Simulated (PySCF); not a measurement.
**C4H14N2Si (SMILES CN(C)[SiH2]N(C)C) at 4 levels**

Aim: a comparison of 4 runs (BLYP/def2-SVP, PBE/def2-SVP, SVWN5/def2-SVP, revPBE/def2-SVP) of C4H14N2Si. Input form: a Python script.

The results are computed with PySCF 2.14.0.

**1. The structure to begin with**

The species is C4H14N2Si (21 atoms), meant as a singlet with charge 0. SMILES: `CN(C)[SiH2]N(C)C`. The shape is that of a PBE0-D4/def2-TZVP optimisation. This is one conformer, not always the lowest.

Some bond lengths: C1–N2 1.439 Å, N2–C3 1.441 Å, N2–Si4 1.714 Å, Si4–N5 1.714 Å, N5–C6 1.439 Å, N5–C7 1.441 Å, C1–H8 1.100 Å, C1–H9 1.092 Å, C1–H10 1.099 Å, C3–H11 1.092 Å, C3–H12 1.098 Å, C3–H13 1.100 Å, Si4–H14 1.494 Å, Si4–H15 1.494 Å, C6–H16 1.099 Å, C6–H17 1.100 Å. Some angles: C1–N2–C3 113.9°, C1–N2–Si4 123.6°, C3–N2–Si4 121.3°, N2–Si4–N5 109.5°, Si4–N5–C6 123.6°, Si4–N5–C7 121.3°, C6–N5–C7 113.9°, N2–C1–H8 112.3°, N2–C1–H9 110.4°, N2–C1–H10 110.9°.

**2. The energy at BLYP/def2-SVP (run 1)**

The input, input.py:

```python
from pyscf import gto, dft

molecule = gto.M(
    atom='''
C      2.006814    -3.622133    -3.076776
N      0.756968    -1.403159    -2.122389
C      1.136935     0.820670    -3.647304
Si    -1.477596    -1.472153     0.220455
N     -1.078920     1.082360     2.170464
C     -3.141235     2.492057     3.245850
C      1.343312     1.650260     3.277447
H      1.324056    -4.160875    -4.964405
H      1.695973    -5.221446    -1.811643
H      4.054162    -3.312803    -3.226084
H      0.202465     2.446156    -2.785267
H      3.156145     1.270557    -3.814847
H      0.388754     0.589349    -5.572405
H     -1.110120    -4.010811     1.399040
H     -4.165410    -1.245178    -0.612007
H     -2.828164     4.534228     3.042913
H     -3.389564     2.103416     5.272374
H     -4.907883     2.021553     2.290594
H      2.830035     0.574798     2.333226
H      1.404955     1.197935     5.304990
H      1.798358     3.665199     3.075737
''',
    basis='def2-svp',
    spin=0,
    unit='bohr',
    verbose=4,
    max_memory=1860,
)

mf = dft.RKS(molecule)
mf.xc = 'blyp'
mf.grids.level = 5
mf.conv_tol = 1e-10
mf.kernel()
if not mf.converged:
    mf = mf.newton().run(mf.mo_coeff, mf.mo_occ)

etot = mf.e_tot
print('E(%s) = %.9f' % ('BLYP', etot))
```

On the command line:

```console
$ OMP_NUM_THREADS=1 python input.py
```

The log of the run:

```text
PySCF version 2.14.0

[... 93 lines left out ...]
converged SCF energy = -559.406171080409
E(BLYP) = -559.406171080
```

Wall time 2.8 min (1 thread of Arm Neoverse N1, shared host); peak memory 1.5 GiB.

**3. A single-point energy at PBE/def2-SVP (run 2)**

The input, job.py:

```python
from pyscf import gto, dft

system = gto.Mole()
system.atom = '''
C    1.061960  -1.916750  -1.628160
N    0.400570  -0.742520  -1.123120
C    0.601640   0.434280  -1.930070
Si  -0.781910  -0.779030   0.116660
N   -0.570940   0.572760   1.148560
C   -1.662270   1.318740   1.717630
C    0.710850   0.873280   1.734350
H    0.700660  -2.201840  -2.627050
H    0.897470  -2.763070  -0.958680
H    2.145370  -1.753060  -1.707170
H    0.107140   1.294450  -1.473900
H    1.670160   0.672350  -2.018730
H    0.205720   0.311870  -2.948790
H   -0.587450  -2.122430   0.740340
H   -2.204240  -0.658920  -0.323860
H   -1.496600   2.399410   1.610240
H   -1.793680   1.113080   2.790020
H   -2.597140   1.069760   1.212130
H    1.497590   0.304170   1.234690
H    0.743470   0.633920   2.807280
H    0.951650   1.939540   1.627610
'''
system.verbose = 3
system.max_memory = 1860
system.spin = 0
system.charge = 0
system.basis = 'def2-svp'
system.build()

mf = dft.RKS(system, xc='pbe')
mf.grids.level = 5
mf.conv_tol = 1e-10
mf.kernel()
if not mf.converged:
    mf = mf.newton().run(mf.mo_coeff, mf.mo_occ)

etot = mf.e_tot
print(f'total energy: {etot:.8f} hartree')
```

On the command line:

```console
$ OMP_NUM_THREADS=1 python job.py
```

The log of the run:

```text
converged SCF energy = -559.052979339014
total energy: -559.05297934 hartree
```

Wall time 2.8 min (1 thread of Arm Neoverse N1, shared host); peak memory 1.5 GiB.

Run 3 isn't shown in full; the table further down has it.

**4. The energy at revPBE/def2-SVP (run 4)**

The input, run.py:

```python
from pyscf import gto, dft

mol = gto.Mole()
mol.atom = [
    ('C', (1.061960, -1.916750, -1.628160)),
    ('N', (0.400570, -0.742520, -1.123120)),
    ('C', (0.601640, 0.434280, -1.930070)),
    ('Si', (-0.781910, -0.779030, 0.116660)),
    ('N', (-0.570940, 0.572760, 1.148560)),
    ('C', (-1.662270, 1.318740, 1.717630)),
    ('C', (0.710850, 0.873280, 1.734350)),
    ('H', (0.700660, -2.201840, -2.627050)),
    ('H', (0.897470, -2.763070, -0.958680)),
    ('H', (2.145370, -1.753060, -1.707170)),
    ('H', (0.107140, 1.294450, -1.473900)),
    ('H', (1.670160, 0.672350, -2.018730)),
    ('H', (0.205720, 0.311870, -2.948790)),
    ('H', (-0.587450, -2.122430, 0.740340)),
    ('H', (-2.204240, -0.658920, -0.323860)),
    ('H', (-1.496600, 2.399410, 1.610240)),
    ('H', (-1.793680, 1.113080, 2.790020)),
    ('H', (-2.597140, 1.069760, 1.212130)),
    ('H', (1.497590, 0.304170, 1.234690)),
    ('H', (0.743470, 0.633920, 2.807280)),
    ('H', (0.951650, 1.939540, 1.627610)),
]
mol.max_memory = 1860
mol.basis = 'def2-svp'
mol.verbose = 3
mol.build()

mf = dft.RKS(mol)
mf.xc = 'revpbe'
mf.conv_tol = 1e-10
mf.grids.level = 5
mf.kernel()
if not mf.converged:
    mf = mf.newton().run(mf.mo_coeff, mf.mo_occ)

e_final = mf.e_tot
print('E = %.10f Eh' % e_final)
```

On the command line:

```console
$ OMP_NUM_THREADS=1 python run.py
```

The log of the run:

```text
converged SCF energy = -559.420402507724
E = -559.4204025077 Eh
```

It took 2.9 min on 1 thread of Arm Neoverse N1, shared host; peak memory 1.5 GiB.

**5. All runs side by side**

| run | level | energy (Eh) | dipole moment (D) | HOMO energy (eV) | LUMO energy (eV) | wall time |
| --- | --- | --- | --- | --- | --- | --- |
| 1 | BLYP/def2-SVP | -559.406171 | 0.92 | -4.68 | 0.79 | 2.8 min |
| 2 | PBE/def2-SVP | -559.052979 | 0.96 | -4.81 | 0.75 | 2.8 min |
| 3 | SVWN5/def2-SVP | -555.998706 | 1.00 | -4.88 | 0.52 | 1.9 min |
| 4 | revPBE/def2-SVP | -559.420403 | 0.95 | -4.78 | 0.88 | 2.9 min |

**6. Results**

| quantity | value |
| --- | --- |
| run 4: total energy | -559.42040 Eh |
| run 4: dipole moment | 0.95 D |
| run 4: HOMO energy | -4.78 eV |
| run 4: LUMO energy | 0.88 eV |
| run 4: HOMO–LUMO gap | 5.66 eV |

**Reading.** The dipole moment (its size) runs from 0.92 D (BLYP/def2-SVP) to 1.00 D (SVWN5/def2-SVP). The HOMO–LUMO gap runs from 5.40 eV (SVWN5/def2-SVP) to 5.66 eV (revPBE/def2-SVP). Totals of different functionals can't be ranked against each other. All runs together took 10 min, the longest 2.9 min.
